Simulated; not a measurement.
# Si3O: under pressure, part 3 of 3

This session takes Si3O and sets out to follow cell and modes under pressure.

DFT PBEsol, scalar-relativistic, plane waves, PAW. This is a trial structure built by rule; it need not be a known or stable form of this composition.

## Step 4: The cell under 6 GPa

What is minimised here is the enthalpy; the energy can go up as the cell is squeezed.

input.yaml

```yaml
crystal:
  lattice:
    - [2.7268380962, 1.5743407089, 3.8164105405]
    - [-2.7268380962, 1.5743407089, 3.8164105405]
    - [0.0, -3.1486814177, 3.8164105406]
  atoms:
    - { symbol: Si, position: [0.0228249077, 0.4771750923, 0.75] }
    - { symbol: Si, position: [0.75, 0.0228249077, 0.4771750923] }
    - { symbol: Si, position: [0.4771750923, 0.75, 0.0228249077] }
    - { symbol: Si, position: [0.9771750923, 0.5228249077, 0.25] }
    - { symbol: Si, position: [0.25, 0.9771750923, 0.5228249077] }
    - { symbol: Si, position: [0.5228249077, 0.25, 0.9771750923] }
    - { symbol: O, position: [0.5, 0.5, 0.5] }
    - { symbol: O, position: [0.0, 0.0, 0.0] }
basis:
  ecutwfc: 420
kpoints:
  mp_grid: { grid: [12, 12, 12] }
hamiltonian:
  xc: pbesol
scf:
  occupations: { method: fermi_dirac, width: 0.15 }
output:
  forces: true
  stress: true
  eigenvalues: true
relax:
  adjacent_minimum: "off"
  f_tol: 0.001
  max_steps: 60
  cell: { stress_tol: 0.02, p_target: 6.0 }
```

The run is started by

```sh
$ dft run input.yaml --threads 2 --pin off --max-ram 6144MiB --backend cpu --events-out ev --progress --plain --runs-dir out
```

Standard output:

```text
Warning: RAYON_NUM_THREADS=2 ignored (pool sized by the plan → 2); use --threads N
band count auto-derived: 27 (N_el = 36.0; filled up to band 18; 26 by the electrons, moments and atoms)
Engine: dft, x86_64-unknown-linux-gnu
Pseudopotentials: kind: paw
Pseudopotential: Si, paw, valence charge 4, recommended cutoff 420 eV (normal), Si.paw
Pseudopotential: O, paw, valence charge 6, recommended cutoff 420 eV (normal), O.paw
Functional definition: PBEsol
  exchange = pbesol_x
  correlation = pbesol_c
Crystal: 8 atoms, lattice volume = 98.302 Å³
Basis set: ecut = 420 eV, 1903 PW (Γ), exchange–correlation on 72×72×72 points (8 copies of the dense FFT grid, shifted against one another)
Bands: 27, of which v1, the nominal top of the filled ones, is band 18 counted from 1 (17 counted from 0)
Symmetry: 12 space group operations
Space group: R-3c (ITA 167), of the structure as read, at distance tolerance 4.6e-5 Å
k-points: 189 of 1728
Non-local potential: Si, projectors of the file, l = 0: 2, l = 1: 2, l = 2: 2
Non-local potential: O, projectors of the file, l = 0: 2, l = 1: 2, l = 2: 1
PAW form: soft (Blöchl's): semilocal exchange-correlation on the pseudo side does not see the compensation charge
PAW frozen core: Si, regenerated for the run's functional, and the local potential with it (the file was generated under x = pbe(κ = 0.804, μ = 0.2195149727645171), c = pbe(β = 0.06672455060314922))
PAW frozen core: O, regenerated for the run's functional, and the local potential with it (the file was generated under x = pbe(κ = 0.804, μ = 0.2195149727645171), c = pbe(β = 0.06672455060314922))
PAW one-centre angular grid: Si, 110 points (default); XC on 64 Gauss nodes
PAW one-centre angular grid: O, 110 points (default); XC on 64 Gauss nodes
Initial density: superposition of atomic densities (neutral atoms: chi_scale 0, normalization atom), corrected by the library's trained network
Initial wavefunctions: pseudopotential atomic-orbital guess
Functional: x = pbesol(κ = 0.804, μ = 0.12345679012345678), c = pbesol(β = 0.046)
SCF iter   1: F=—  HF=-4845.253024 eV  |F-HF|=—  |Δ(HF+E_count)|=         —  Δρ=1.04e-2  dr2=8.52e-2  ethr=1.77e-3  ⟨swp⟩=6.4  Hψ=27002  notcnv=0
preconditioner: auto → Kerker (q_TF=auto, 2.308 Å⁻¹)  [metal: Δε(μ)=0.002 eV  Ē_g=10.206 eV  σ=0.150 eV  W_gap=0.00  n_scr=20 (ndim 8)  ℏωp=22.5 eV  f_vac=0.000  D(μ)=3.15/eV (n_scr^D=20)]
SCF iter   2: F=—  HF=-4845.239396 eV  |F-HF|=—  |Δ(HF+E_count)|=   1.36e-2  Δρ=4.36e-3  dr2=1.59e-2  ethr=2.37e-4  ⟨swp⟩=1.0  Hψ=6615  notcnv=0
SCF iter   3: F=—  HF=-4845.236473 eV  |F-HF|=—  |Δ(HF+E_count)|=   2.92e-3  Δρ=7.50e-4  dr2=3.69e-4  ethr=4.41e-5  ⟨swp⟩=2.6  Hψ=8673  notcnv=0
SCF iter   4: F=—  HF=-4845.236420 eV  |F-HF|=—  |Δ(HF+E_count)|=   5.25e-5  Δρ=7.31e-5  dr2=4.35e-6  ethr=1.03e-6  ⟨swp⟩=1.6  Hψ=7025  notcnv=0
SCF iter   5: F=—  HF=-4845.236409 eV  |F-HF|=—  |Δ(HF+E_count)|=   1.09e-5  Δρ=1.76e-5  dr2=3.04e-7  ethr=1.21e-8  ⟨swp⟩=2.4  Hψ=8752  notcnv=0
SCF iter   6: F=-4845.236409 eV  HF=-4845.236409 eV  |F-HF|=2.81e-9  |Δ(HF+E_count)|=   2.51e-8  Δρ=2.63e-6  dr2=7.49e-9  ethr=2.78e-10  ⟨swp⟩=5.4  Hψ=21315  notcnv=0
SCF 1 converged in 6 iterations: F = -4845.236409 eV  dr2 = 7.49e-9
relax step   1: F+E_penalty+E_count = -4845.23640944 eV  Δ(F+E_penalty+E_count) = +0.000e0 eV  max|allowed force component| = 2.425e-5 eV/Å  Δτ_max = 0.0000 Å  P = +1.998 GPa  Ω = 98.302 Å³  (6 SCF iters, dr2 threshold 1.00e-7 eV, accepted)
Crystal: 8 atoms, lattice volume = 96.251 Å³
Basis set: ecut = 420 eV, 1855 PW (Γ), exchange–correlation on 72×72×72 points (8 copies of the dense FFT grid, shifted against one another)
Initial density: handed on by an earlier stage of this run
Initial wavefunctions: those handed on with the density
iter 1 solved again at ethr=3.29e-5 eV; its pass at ethr=3.10e-3 eV (dr2=1.19e-2 eV) is discarded
SCF iter   1: F=—  HF=-4845.199950 eV  |F-HF|=—  |Δ(HF+E_count)|=         —  Δρ=2.44e-3  dr2=1.15e-2  ethr=3.29e-5  ⟨swp⟩=1.0  Hψ=27136  notcnv=0
preconditioner: auto → Kerker (q_TF=auto, 2.316 Å⁻¹)  [metal: Δε(μ)=0.009 eV  Ē_g=10.363 eV  σ=0.150 eV  W_gap=0.01  n_scr=14 (ndim 8)  ℏωp=22.7 eV  f_vac=0.000  D(μ)=3.08/eV (n_scr^D=20)]
SCF iter   2: F=—  HF=-4845.198013 eV  |F-HF|=—  |Δ(HF+E_count)|=   1.94e-3  Δρ=1.32e-3  dr2=3.77e-3  ethr=3.20e-5  ⟨swp⟩=1.0  Hψ=5103  notcnv=0
SCF iter   3: F=—  HF=-4845.196977 eV  |F-HF|=—  |Δ(HF+E_count)|=   1.04e-3  Δρ=2.10e-4  dr2=4.26e-5  ethr=1.05e-5  ⟨swp⟩=2.7  Hψ=7511  notcnv=0
SCF iter   4: F=—  HF=-4845.196956 eV  |F-HF|=—  |Δ(HF+E_count)|=   2.05e-5  Δρ=5.07e-5  dr2=2.20e-6  ethr=1.18e-7  ⟨swp⟩=2.2  Hψ=8318  notcnv=0
iter 5 did not close the SCF: its close was put off for the readings that it lacked (scf_convergence_deferred on its scf_iter line)
SCF iter   5: F=-4845.196956 eV  HF=-4845.196956 eV  |F-HF|=5.74e-9  |Δ(HF+E_count)|=   3.65e-7  Δρ=4.40e-6  dr2=1.72e-8  ethr=6.11e-9  ⟨swp⟩=2.0  Hψ=7956  notcnv=0
SCF iter   6: F=-4845.196956 eV  HF=-4845.196956 eV  |F-HF|=2.71e-10  |Δ(HF+E_count)|=   3.08e-9  Δρ=8.30e-7  dr2=7.72e-10  ethr=4.79e-11  ⟨swp⟩=1.4  Hψ=15892  notcnv=0
SCF 2 converged in 6 iterations: F = -4845.196956 eV  dr2 = 7.72e-10
relax step   2: F+E_penalty+E_count = -4845.19695585 eV  Δ(F+E_penalty+E_count) = +3.945e-2 eV  max|allowed force component| = 1.625e-2 eV/Å  Δτ_max = 0.0012 Å  P = +4.664 GPa  Ω = 96.251 Å³  energy of the carried Pulay correction = +3.438e-3 eV  (6 SCF iters, dr2 threshold 8.00e-7 eV, accepted)
Crystal: 8 atoms, lattice volume = 95.259 Å³
Basis set: ecut = 420 eV, 1843 PW (Γ), exchange–correlation on 72×72×72 points (8 copies of the dense FFT grid, shifted against one another)
iter 1 solved again at ethr=9.59e-6 eV; its pass at ethr=3.10e-3 eV (dr2=3.45e-3 eV) is discarded
SCF iter   1: F=—  HF=-4845.166646 eV  |F-HF|=—  |Δ(HF+E_count)|=         —  Δρ=1.26e-3  dr2=3.61e-3  ethr=9.59e-6  ⟨swp⟩=2.4  Hψ=26435  notcnv=0
preconditioner: auto → Kerker (q_TF=auto, 2.320 Å⁻¹)  [metal: Δε(μ)=0.010 eV  Ē_g=10.451 eV  σ=0.150 eV  W_gap=0.02  n_scr=14 (ndim 8)  ℏωp=22.8 eV  f_vac=0.000  D(μ)=3.04/eV (n_scr^D=20)]
SCF iter   2: F=—  HF=-4845.166015 eV  |F-HF|=—  |Δ(HF+E_count)|=   6.32e-4  Δρ=7.25e-4  dr2=1.25e-3  ethr=9.59e-6  ⟨swp⟩=1.0  Hψ=5103  notcnv=0
SCF iter   3: F=—  HF=-4845.165653 eV  |F-HF|=—  |Δ(HF+E_count)|=   3.62e-4  Δρ=1.13e-4  dr2=1.16e-5  ethr=3.47e-6  ⟨swp⟩=2.8  Hψ=7964  notcnv=0
SCF iter   4: F=—  HF=-4845.165639 eV  |F-HF|=—  |Δ(HF+E_count)|=   1.38e-5  Δρ=3.07e-5  dr2=7.40e-7  ethr=3.23e-8  ⟨swp⟩=1.7  Hψ=6632  notcnv=0
iter 5 did not close the SCF: its close was put off for the readings that it lacked (scf_convergence_deferred on its scf_iter line)
SCF iter   5: F=-4845.165639 eV  HF=-4845.165639 eV  |F-HF|=6.56e-10  |Δ(HF+E_count)|=   1.41e-7  Δρ=2.17e-6  dr2=3.89e-9  ethr=2.05e-9  ⟨swp⟩=2.1  Hψ=8597  notcnv=0
SCF iter   6: F=-4845.165639 eV  HF=-4845.165639 eV  |F-HF|=7.64e-11  |Δ(HF+E_count)|=  2.67e-10  Δρ=4.59e-7  dr2=2.30e-10  ethr=1.08e-11  ⟨swp⟩=1.1  Hψ=14583  notcnv=0
SCF 3 converged in 6 iterations: F = -4845.165639 eV  dr2 = 2.30e-10
relax step   3: F+E_penalty+E_count = -4845.16563893 eV  Δ(F+E_penalty+E_count) = +3.132e-2 eV  max|allowed force component| = 4.515e-3 eV/Å  Δτ_max = 0.0017 Å  P = +6.090 GPa  Ω = 95.259 Å³  energy of the carried Pulay correction = +5.032e-3 eV  (6 SCF iters, dr2 threshold 8.00e-7 eV, accepted)
[... 12 lines left out ...]
relax step   4: F+E_penalty+E_count = -4845.16756730 eV  Δ(F+E_penalty+E_count) = -1.928e-3 eV  max|allowed force component| = 1.588e-3 eV/Å  Δτ_max = 0.0004 Å  P = +6.009 GPa  Ω = 95.310 Å³  energy of the carried Pulay correction = +4.968e-3 eV  (6 SCF iters, dr2 threshold 7.37e-8 eV, accepted)
[... 12 lines left out ...]
relax step   5: F+E_penalty+E_count = -4845.16779565 eV  Δ(F+E_penalty+E_count) = -2.284e-4 eV  max|allowed force component| = 1.246e-4 eV/Å  Δτ_max = 0.0002 Å  P = +6.000 GPa  Ω = 95.317 Å³  energy of the carried Pulay correction = +4.955e-3 eV  (6 SCF iters, dr2 threshold 2.41e-9 eV, accepted)
[... 16 lines left out ...]
relax step   6: F+E_penalty+E_count = -4845.16361762 eV  Δ(F+E_penalty+E_count) = +4.178e-3 eV  max|allowed force component| = 1.053e-4 eV/Å  Δτ_max = 0.0000 Å  P = +5.917 GPa  Ω = 95.317 Å³  stress off target by 9.02e-2 GPa  SCF on the basis re-selected at this cell (its energy is not comparable with the rows above)  (9 SCF iters)
[... 13 lines left out ...]
relax step   7: F+E_penalty+E_count = -4845.16159808 eV  Δ(F+E_penalty+E_count) = +2.020e-3 eV  max|allowed force component| = 2.073e-5 eV/Å  Δτ_max = 0.0000 Å  P = +5.999 GPa  Ω = 95.260 Å³  energy of the carried Pulay correction = +9.614e-5 eV  (6 SCF iters, dr2 threshold 2.04e-8 eV, accepted)
iter 1 solved again at ethr=1.48e-7 eV; its pass at ethr=3.10e-3 eV (dr2=5.31e-5 eV) is discarded
SCF iter   1: F=—  HF=-4845.161516 eV  |F-HF|=—  |Δ(HF+E_count)|=         —  Δρ=3.19e-6  dr2=1.51e-9  ethr=1.48e-7  ⟨swp⟩=3.0  Hψ=40018  notcnv=0
eigensolver tolerance schedule: the retry pair's looser diagonalisation over-reported the residual by 35180.99 of it (diagonalisation noise at an unbounded share of the residual, at the tolerance the schedule requests for it); recorded, not acted on — ethr = c·dr2/N_el stays at c = 1.0e-1
SCF iter   2: F=—  HF=-4845.161503 eV  |F-HF|=—  |Δ(HF+E_count)|=   1.33e-5  Δρ=1.57e-6  dr2=3.05e-10  ethr=4.19e-12  ⟨swp⟩=3.1  Hψ=12269  notcnv=0
SCF iter   3: F=—  HF=-4845.161503 eV  |F-HF|=—  |Δ(HF+E_count)|=  3.17e-10  Δρ=2.55e-7  dr2=2.84e-11  ethr=1.00e-12  ⟨swp⟩=2.0  Hψ=8204  notcnv=0
iter 4 did not close the SCF: its close was put off for the readings that it lacked (scf_convergence_deferred on its scf_iter line)
SCF iter   4: F=-4845.161503 eV  HF=-4845.161503 eV  |F-HF|=0.00e0  |Δ(HF+E_count)|=  6.37e-12  Δρ=6.32e-8  dr2=7.89e-13  ethr=1.00e-12  ⟨swp⟩=1.0  Hψ=5103  notcnv=0
iter 5 did not close the SCF: its close was put off for the readings that it lacked (scf_convergence_deferred on its scf_iter line)
SCF iter   5: F=-4845.161503 eV  HF=-4845.161503 eV  |F-HF|=9.09e-13  |Δ(HF+E_count)|=  1.82e-12  Δρ=5.03e-9  dr2=1.38e-14  ethr=1.00e-12  ⟨swp⟩=1.0  Hψ=5103  notcnv=0
iter 6 did not close the SCF: its close was put off for the readings that it lacked (scf_convergence_deferred on its scf_iter line)
SCF iter   6: F=-4845.161503 eV  HF=-4845.161503 eV  |F-HF|=1.82e-12  |Δ(HF+E_count)|=  1.82e-12  Δρ=1.19e-9  dr2=8.80e-16  ethr=1.00e-12  ⟨swp⟩=1.0  Hψ=5103  notcnv=0
iter 7 did not close the SCF: its close was put off for the readings that it lacked (scf_convergence_deferred on its scf_iter line)
SCF iter   7: F=-4845.161503 eV  HF=-4845.161503 eV  |F-HF|=0.00e0  |Δ(HF+E_count)|=    0.00e0  Δρ=4.78e-10  dr2=1.49e-16  ethr=1.00e-12  ⟨swp⟩=1.0  Hψ=5103  notcnv=0
SCF iter   8: F=-4845.161503 eV  HF=-4845.161503 eV  |F-HF|=9.09e-13  |Δ(HF+E_count)|=  9.09e-13  Δρ=1.00e-10  dr2=7.79e-18  ethr=1.00e-12  ⟨swp⟩=1.7  Hψ=11302  notcnv=0
SCF 8 converged in 8 iterations: F = -4845.161503 eV  dr2 = 7.79e-18
relax step   8: F+E_penalty+E_count = -4845.16150263 eV  Δ(F+E_penalty+E_count) = +9.546e-5 eV  max|allowed force component| = 2.721e-5 eV/Å  Δτ_max = 0.0000 Å  P = +5.998 GPa  Ω = 95.260 Å³  stress off target by 2.89e-3 GPa  SCF on the basis re-selected at this cell (its energy is not comparable with the rows above)  (8 SCF iters)
basis re-selected at this cell: Δ(F+E_penalty+E_count) = +9.546e-5 eV, ΔP = -0.001 GPa vs the last step (what re-selecting the basis moved, of the pressure what is left beyond the Pulay correction that the steps carried, after the strain that the cell walked since its last selection, with what the two solves' SCF thresholds leave and, on support functions, any second-order correction that the steps lacked; it is no measure of the basis error at this ecutwfc). This SCF's stress stands 2.89e-3 GPa from its target on what of the cell is left free (relax.cell.stress_tol is 2.00e-2 GPa) and its largest allowed force component is 2.72e-5 eV/Å (relax.f_tol is 1.00e-3 eV/Å): within both
SCF converged after 8 iterations
Free energy (F): -4845.161503 eV
Harris-Foulkes:  -4845.161503 eV  (|F-HF|=9.09e-13)
Internal energy: -4844.929379 eV  (E = F + TS)
E sigma→0 (E₀):  -4845.045441 eV
Entropy (-TS):   -0.232123 eV (-29.015 meV/atom)
Fermi energy:    11.446023 eV
--- Per-component energies (eV) ---
  E_band       = 137.573113
  E_kinetic    = 604.533413
  E_local      = -756.012275  (includes V_loc(G=0)·N_el)
  E_nonlocal   = 248.316493
  E_hartree    = 300.669605
  E_xc         = -482.430205
  E_vxc        = -479.254969  (∫ρ·V_xc dr)
  E_paw        = -3293.412278  (= ΣΔE_a)
  E_vpaw       = -81.353384  (= ΣTr[D̂ρ^β])
  E_aug_tail   = 0.004624  (compensation charges beyond the density's cutoff)
  E_ewald      = -1466.858697
  E_core_change = 0.259940  (= ΣΔE_core)
  E_smearing   = -0.232123  (= −TS)
  E_closure    = -0.000000  (closes the sum)
  Σ components = -4845.161503   (vs F -4845.161503, Δ=0.00e0)
--- Forces (eV/Å), atoms counted from 1 ---
  atom   1  Si     0.00002721    -0.00000000     0.00000000
  atom   2  Si    -0.00001360     0.00002356    -0.00000000
  atom   3  Si    -0.00001360    -0.00002356     0.00000000
  atom   4  Si    -0.00002721     0.00000000    -0.00000000
  atom   5  Si     0.00001360    -0.00002356     0.00000000
  atom   6  Si     0.00001360     0.00002356    -0.00000000
  atom   7  O      0.00000000     0.00000000     0.00000000
  atom   8  O      0.00000000     0.00000000     0.00000000
  max |Σ_I F_I| component: 3.70e-17 eV/Å
--- Stress (GPa, compression-positive) ---
        5.997840      -0.000000       0.000000
       -0.000000       5.997840      -0.000000
        0.000000      -0.000000       5.997108
  P = ⅓ Tr σ = 5.9976 GPa (59.976 kbar)
--- Band table (eV; the first three rows and the last of 189) ---
  k-point 0: bands = ["-9.3812", "-8.6351", "-0.9144", "1.9799", "1.9799", "3.4157", "3.4157", "3.6679", "3.8353", "3.8353", "4.5722", "5.1694", "5.9482", "7.1876", "7.1876", "10.4409", "10.4409", "11.5201", "11.9825", "11.9825", "13.2870", "14.1208", "14.5744", "14.5744", "15.3583", "17.0297", "18.7170"]
  k-point 1: bands = ["-9.3658", "-8.6448", "-0.9306", "1.7507", "1.9536", "3.0585", "3.5252", "3.7295", "3.9247", "4.3024", "4.5739", "5.0654", "6.1320", "7.2592", "7.3314", "9.8922", "10.4848", "11.7573", "11.8353", "12.0899", "13.3549", "13.8185", "14.4325", "14.6762", "15.6221", "17.4865", "18.2144"]
  k-point 2: bands = ["-9.3212", "-8.6739", "-0.9663", "1.1953", "1.9052", "2.9850", "3.4782", "3.8141", "4.1487", "4.3573", "4.8727", "5.3275", "6.6180", "7.3910", "7.6579", "9.0153", "10.5524", "11.2940", "11.8146", "12.5936", "13.2164", "13.5762", "14.2590", "14.9253", "16.1666", "17.4442", "18.1843"]
  k-point 188: bands = ["-8.9278", "-8.9278", "-0.1837", "-0.1837", "1.7573", "1.7573", "1.7573", "1.7573", "6.1618", "6.1618", "6.9966", "6.9966", "6.9966", "6.9966", "8.5196", "8.5196", "12.1151", "12.1151", "12.1151", "12.1151", "15.5428", "15.5428", "15.5428", "15.5428", "15.5594", "15.5594", "17.3117"]
--- Relaxed structure (6 steps of the walk, 6 accepted, 2 SCFs on fresh bases) ---
  F+E_penalty+E_count = -4845.16150263 eV   max|allowed force component| = 2.721e-5 eV/Å   (the final SCF, on the basis selected at the relaxed cell)
  cell:  # Å, volume = 95.2598 Å³
    - [2.6999492956608933, 1.558816452704567, 3.772314106158776]
    - [-2.6999492956608933, 1.558816452704567, 3.772314106158776]
    - [8.378057543173583e-35, -3.117632905239906, 3.7723141062287064]
  atoms:
    - { symbol: Si, position: [0.022869031739035317, 0.47713096826096474, 0.75] }
    - { symbol: Si, position: [0.75, 0.022869031739035206, 0.4771309682609648] }
    - { symbol: Si, position: [0.4771309682609647, 0.75, 0.02286903173903526] }
    - { symbol: Si, position: [0.9771309682609646, 0.5228690317390352, 0.25000000000000017] }
    - { symbol: Si, position: [0.25000000000000006, 0.9771309682609648, 0.5228690317390353] }
    - { symbol: Si, position: [0.5228690317390352, 0.2499999999999999, 0.9771309682609648] }
    - { symbol: O, position: [0.49999999999999994, 0.49999999999999994, 0.5] }
    - { symbol: O, position: [-1.3193999741968029e-20, 1.716156282698835e-21, 1.1477843459366849e-20] }
```

Wall time 71 s (2 threads of Oxide Virtual Turin-like (Zen 5), shared host); peak memory 0.72 GiB.

Relaxation path:

| step | energy from step 1 (eV/cell) | largest force component (eV/Å) | pressure (GPa) | volume (Å³) |
| --- | --- | --- | --- | --- |
| 1 | 0.0000 | 0.0000 | 2.00 | 98.30 |
| 2 | 0.0395 | 0.0163 | 4.66 | 96.25 |
| 3 | 0.0708 | 0.0045 | 6.09 | 95.26 |
| 4 | 0.0688 | 0.0016 | 6.01 | 95.31 |
| 5 | 0.0686 | 0.0001 | 6.00 | 95.32 |
| 6 | 0.0728 | 0.0001 | 5.92 | 95.32 |
| 7 | 0.0748 | 0.0000 | 6.00 | 95.26 |
| 8 | 0.0749 | 0.0000 | 6.00 | 95.26 |

Step 1 is the start. Steps 6, 8 each repeat the geometry before them on a plane-wave basis chosen anew, so the energy can jump there without any move.

Lengths and angles in the start's conventional setting:

«Before» is this run's own start.

|  | before | after | change |
| --- | --- | --- | --- |
| a (Å) | 5.454 | 5.400 | -1.0 % |
| b (Å) | 5.454 | 5.400 | -1.0 % |
| c (Å) | 11.449 | 11.317 | -1.2 % |
| volume (Å³/atom) | 12.29 | 11.91 | -3.1 % |
| shortest distance (Å) | 2.219 | 2.196 | -1.0 % |
| space group (0.01 Å) | R-3c | R-3c | same |

The run keeps the 12 symmetry operations of the start, so it could not have lowered the symmetry.

## Step 5: Phonons at Γ at 6 GPa

input.yaml

```yaml
crystal:
  lattice:
    - [2.6999492957, 1.5588164527, 3.7723141062]
    - [-2.6999492957, 1.5588164527, 3.7723141062]
    - [0.0, -3.1176329052, 3.7723141062]
  atoms:
    - { symbol: Si, position: [0.0228690317, 0.4771309683, 0.75] }
    - { symbol: Si, position: [0.75, 0.0228690317, 0.4771309683] }
    - { symbol: Si, position: [0.4771309683, 0.75, 0.0228690317] }
    - { symbol: Si, position: [0.9771309683, 0.5228690317, 0.25] }
    - { symbol: Si, position: [0.25, 0.9771309683, 0.5228690317] }
    - { symbol: Si, position: [0.5228690317, 0.25, 0.9771309683] }
    - { symbol: O, position: [0.5, 0.5, 0.5] }
    - { symbol: O, position: [0.0, 0.0, 0.0] }
basis:
  ecutwfc: 420
kpoints:
  mp_grid: { grid: [12, 12, 12] }
hamiltonian:
  xc: pbesol
scf:
  occupations: { method: fermi_dirac, width: 0.15 }
output:
  eigenvalues: true
phonons:
  method: dfpt
  eigenvectors: true
```

The run is started by

```sh
$ dft run input.yaml --threads 2 --pin off --max-ram 6144MiB --backend cpu --events-out ev --progress --plain --runs-dir out
```

Standard output, cut to the lines that bear on the results:

```text
Warning: RAYON_NUM_THREADS=2 ignored (pool sized by the plan → 2); use --threads N
band count auto-derived: 27 (N_el = 36.0; filled up to band 18; 26 by the electrons, moments and atoms)
[...]
[... 4 set-up lines as earlier in the session ...]
[...]
Crystal: 8 atoms, lattice volume = 95.260 Å³
[...]
  ASR residual: 2.586e-4 → 0.000e0 eV/Å²; symmetrization residual: 5.112e-6 eV/Å²
  ASR residual per site (eV/Å²): 2.72e-5 2.07e-5 2.07e-5 2.72e-5 2.07e-5 2.07e-5 2.59e-4 2.59e-4
  Γ frequencies (cm⁻¹): -470.93 -470.93 -348.02 -348.02 -211.61 -148.21 -121.52 -121.52 0.00 0.00 0.00 68.18 68.18 162.76 162.76 226.40 238.71 239.35 239.35 258.44 278.06 397.01 397.01 399.19
  non-analytic LO–TO correction: not included (Born effective charges unavailable; polar crystals: no LO–TO splitting at Γ)
```

Run time: 12 min. Hardware: 2 threads of Oxide Virtual Turin-like (Zen 5), shared host; peak memory 5.8 GiB.

The optical modes at Γ, the three translations left out (i: imaginary):

```
cm⁻¹  modes
471i      2
348i      2
212i      1
148i      1
122i      2
  68      2
 163      2
 226      1
 239      1
 239      2
 258      1
 278      1
 397      2
 399      1
```

## Step 6: Pressure by pressure

– marks what wasn't computed in this session; modes, where two pressures or more have them, stand by rank, without the LO field. With fixed occupations a gap that closes under pressure can go unseen.

|  | 0 GPa | 2 GPa | 6 GPa |
| --- | --- | --- | --- |
| volume (Å³/atom) | 12.50 | 12.29 | 11.91 |
| gap on the mesh (eV) | 0.00 | 0.00 | 0.00 |
| mode 1 (cm⁻¹) | 467i | 469i | 471i |
| mode 3 (cm⁻¹) | 349i | 349i | 348i |
| mode 5 (cm⁻¹) | 225i | 220i | 212i |
| mode 6 (cm⁻¹) | 181i | 170i | 148i |
| mode 7 (cm⁻¹) | 138i | 133i | 122i |
| mode 9 (cm⁻¹) | 16 | 42 | 68 |
| mode 15 (cm⁻¹) | 213 | 220 | 239 |
| mode 16 (cm⁻¹) | 216 | 222 | 239 |
| mode 17 (cm⁻¹) | 232 | 241 | 258 |
| mode 18 (cm⁻¹) | 254 | 263 | 278 |
| mode 19 (cm⁻¹) | 356 | 371 | 397 |
| mode 21 (cm⁻¹) | 361 | 374 | 399 |

## Step 7: Results

The summary covers parts 1 to 3.

```
                   quantity                  value
optical modes at Γ at 2 GPa       469i to 374 cm⁻¹
optical modes at Γ at 6 GPa       471i to 399 cm⁻¹
            volume at 6 GPa  0.952 of that at rest
```

8 of the 21 optical modes at Γ at 2 GPa are imaginary, down to 469i cm⁻¹: the structure is a saddle point and would distort without enlarging its cell. The structure is unstable at the zone centre at 6 GPa: 8 of 21 optical modes are imaginary (lowest 471i cm⁻¹). At 6 GPa the volume is 4.8 % smaller. From 0 to 6 GPa the highest mode moves by +39 cm⁻¹ and the lowest goes from 467i to 471i cm⁻¹. Other phases may be more stable at such pressures. Spin polarisation is off in the runs that give these values; a magnetic solution could lie lower. For a metal these values are sensitive to the k mesh.
